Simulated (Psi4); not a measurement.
**BiCl3 (bismuth trichloride) at OMP2/def2-SVP (core potential, density fitting for correlation)**

What is the vertical ionisation energy of BiCl3 (bismuth trichloride) at OMP2/def2-SVP (core potential, density fitting for correlation)? 

Program for the calculation: Psi4 1.11.

3 further runs of the same task are left out: 3 that didn't finish.

### 1 The structure to begin with

BiCl3: 4 atoms, total charge 0, spin state singlet. As SMILES, `[Cl][Bi]([Cl])[Cl]`. Geometry: relaxed at PBE0-D4/def2-TZVP.

Bond lengths: Cl1–Bi2 2.424 Å, Bi2–Cl3 2.424 Å, Bi2–Cl4 2.424 Å. Angles: Cl1–Bi2–Cl3 98.0°, Cl1–Bi2–Cl4 98.0°, Cl3–Bi2–Cl4 98.0°.

### 2 The energy at OMP2/def2-SVP (core potential, density fitting for correlation)

File input.in:

```
memory 1600 MB

molecule {
  0 1
  Cl     1.048500     0.476400     1.795200
  Bi    -0.804600    -0.088800     0.338600
  Cl     0.199100    -2.002000    -0.760200
  Cl    -0.387500     1.554100    -1.393900
  units angstrom
  symmetry c1
  no_reorient
  no_com
}

set basis def2-SVP
set puream true
set e_convergence 1e-09
set d_convergence 1e-08
set scf_type pk
set num_frozen_docc 19

energy_value = energy('omp2')
```

Command:

```bash
$ psi4 -n 1 input.in input.out
```

input.out:

```text
[...]
    !!!  WARNING: ECP capability is in beta. Please check occupations closely.  !!!
[...]
  Running in c1 symmetry.
[...]
  Nuclear repulsion =  381.458221344285221
[...]
  Multiplicity = 1
[...]
  Nalpha       = 37
  Nbeta        = 37
[...]
    Number of basis functions: 80
[...]
   @RHF iter   1: -1591.66282125188945   -2.27072e+00   3.65611e-03 DIIS/ADIIS
[...]
   @RHF iter  11: -1591.72961829668793   -9.09495e-12   6.56332e-09 DIIS
[...]
    Orbital Energies [Eh]
    ---------------------
    Doubly Occupied:
       1A   -104.787990     2A   -104.787950     3A   -104.787942
       4A    -10.550509     5A    -10.550497     6A    -10.550492
       7A     -8.024902     8A     -8.024889     9A     -8.024883
      10A     -8.022243    11A     -8.022231    12A     -8.022227
      13A     -8.022207    14A     -8.022196    15A     -8.022191
      16A     -6.796878    17A     -4.375878    18A     -4.375877
      19A     -4.371975    20A     -1.437275    21A     -1.437273
      22A     -1.428251    23A     -1.428250    24A     -1.425534
      25A     -1.104725    26A     -1.062589    27A     -1.062577
      28A     -0.777849    29A     -0.524487    30A     -0.524478
      31A     -0.502734    32A     -0.470791    33A     -0.470785
      34A     -0.450273    35A     -0.450104    36A     -0.450097
[...]
  @RHF Final Energy: -1591.72961829668793
   => Energetics <=
    Nuclear Repulsion Energy =            381.4582213442852208
    One-Electron Energy =               -3039.2526088408972100
    Two-Electron Energy =                1066.0647691999242852
    Total Energy =                      -1591.7296182966879314
[...]
 Multipole Moments:
 ------------------------------------------------------------------------------------
     Multipole            Electronic (a.u.)      Nuclear  (a.u.)        Total (a.u.)
 ------------------------------------------------------------------------------------
 L = 1.  Multiply by 2.5417464519 to convert [e a0] to [Debye]
 Dipole X            :          5.6699389           -7.3398852           -1.6699464
 Dipole Y            :          2.7937194           -2.9440043           -0.1502849
 Dipole Z            :         -2.4859333            3.1870231            0.7010898
 Magnitude           :                                                    1.8173699
[...]
	Warning: cc_lambda option is changed to TRUE
	For this residual convergence, default PCG convergence is:     1.00e-07
[...]
	DF-MP2 Total Energy (a.u.)         : -1592.23000438406234
[...]
	DF-MP2 Total Energy (a.u.)         : -1592.23813212357277
[...]
	DF-OMP2 Total Energy (a.u.)        : -1592.23813212356640
[...]
```

Wall time 2 min (1 thread of Intel Xeon at 2.50GHz (Skylake/Cascade Lake), shared host); peak memory 0.32 GiB.

### 3 The doublet cation at the same level

File job.py:

```python
import psi4

psi4.set_memory('1600 MB')
psi4.set_num_threads(1)
psi4.set_output_file('run.log', False)

molecule = psi4.geometry("""
1 2
Cl     1.048500     0.476400     1.795200
Bi    -0.804600    -0.088800     0.338600
Cl     0.199100    -2.002000    -0.760200
Cl    -0.387500     1.554100    -1.393900
symmetry c1
""")

options = {'basis': 'def2-SVP', 'reference': 'uhf', 'puream': True, 'e_convergence': 1e-09, 'd_convergence': 1e-08, 'scf_type': 'pk', 'num_frozen_docc': 19, 'maxiter': 200}
psi4.set_options(options)

result = psi4.energy("omp2")
print(f'omp2 energy: {result:.10f} Eh')
```

Command:

```bash
$ python job.py
```

run.log:

```text
[...]
    !!!  WARNING: ECP capability is in beta. Please check occupations closely.  !!!
[...]
  Running in c1 symmetry.
[...]
  Nuclear repulsion =  381.458221344285221
[...]
  Multiplicity = 2
[...]
  Nalpha       = 37
  Nbeta        = 36
[...]
    Number of basis functions: 80
[...]
   @UHF iter   1: -1591.21088164369485   -1.84953e+00   4.29327e-03 ADIIS/DIIS
[...]
   @UHF iter  23: -1591.34690724577581   -7.27596e-12   6.16476e-09 DIIS
[...]
   @S^2 Observed:                8.460591561E-01
[...]
    Orbital Energies [Eh]
    ---------------------
    Alpha Occupied:
       1A   -105.028018     2A   -105.027978     3A   -105.027923
       4A    -10.788732     5A    -10.788709     6A    -10.788654
       7A     -8.270103     8A     -8.270077     9A     -8.270012
      10A     -8.258579    11A     -8.258556    12A     -8.258503
      13A     -8.258164    14A     -8.258142    15A     -8.258089
      16A     -7.029617    17A     -4.610742    18A     -4.605652
      19A     -4.605651    20A     -1.668786    21A     -1.668781
      22A     -1.662693    23A     -1.658894    24A     -1.658888
      25A     -1.337853    26A     -1.298480    27A     -1.298426
      28A     -1.005030    29A     -0.757053    30A     -0.757000
      31A     -0.721701    32A     -0.693676    33A     -0.693671
      34A     -0.667685    35A     -0.666518    36A     -0.666496
[...]
  @UHF Final Energy: -1591.34690724577581
   => Energetics <=
    Nuclear Repulsion Energy =            381.4582213442852208
    One-Electron Energy =               -3022.3399198112988415
    Two-Electron Energy =                1049.5347912212380379
    Total Energy =                      -1591.3469072457758102
  UHF NO Occupations:
  HONO-2 :   35  A 1.9798253
  HONO-1 :   36  A 1.9797810
[...]
 Multipole Moments:
 ------------------------------------------------------------------------------------
     Multipole            Electronic (a.u.)      Nuclear  (a.u.)        Total (a.u.)
 ------------------------------------------------------------------------------------
 L = 1.  Multiply by 2.5417464519 to convert [e a0] to [Debye]
 Dipole X            :        -55.1776358           54.1711790           -1.0064568
 Dipole Y            :         -4.9705891            4.8795262           -0.0910629
 Dipole Z            :         23.1695604          -22.7463025            0.4232579
 Magnitude           :                                                    1.0956254
[...]
	Warning: cc_lambda option is changed to TRUE
	For this residual convergence, default PCG convergence is:     1.00e-07
[...]
	DF-SCS-MP2 Total Energy (a.u.)     : -1591.82152951450030
	DF-SOS-MP2 Total Energy (a.u.)     : -1591.81115029765374
[...]
	DF-SCS-OMP2 Total Energy (a.u.)    : -1591.83428999149692
	DF-SOS-OMP2 Total Energy (a.u.)    : -1591.78429599658989
	DF-SCS(N)-OMP2 Total Energy (a.u.) : -1591.59322914431391
[...]
	DF-OMP2 Total Energy (a.u.)        : -1591.85843879038316
[...]
```

The script printed:

```text
omp2 energy: -1591.8584387904 Eh
```

It took 6.5 min on 1 thread of Intel Xeon at 2.50GHz (Skylake/Cascade Lake), shared host; peak memory 0.32 GiB.

### 4 Summary of results

Level: OMP2/def2-SVP (core potential, density fitting for correlation), 19 core orbitals frozen.

| quantity | value |
| --- | --- |
| singlet BiCl3: total energy | -1592.23813 Eh |
| singlet BiCl3: HOMO energy (Hartree–Fock orbitals) | -11.14 eV |
| singlet BiCl3: LUMO energy (Hartree–Fock orbitals) | 1.17 eV |
| singlet BiCl3: HOMO–LUMO gap (Hartree–Fock orbitals) | 12.31 eV |
| singlet BiCl3: correlation energy (19 core orbitals frozen) | -508.5 mEh |
| doublet cation: total energy | -1591.85844 Eh |
| doublet cation: HOMO energy (Hartree–Fock orbitals) (highest over α and β) | -17.31 eV |
| doublet cation: LUMO energy (Hartree–Fock orbitals) (lowest over α and β) | -9.64 eV |
| doublet cation: correlation energy (19 core orbitals frozen) | -511.5 mEh |
| doublet cation: ⟨S²⟩ of the reference determinant | 0.846 |
| vertical ionisation energy (to the doublet cation) | 10.332 eV |

Removing an electron at fixed nuclei costs 10.33 eV (238 kcal/mol).
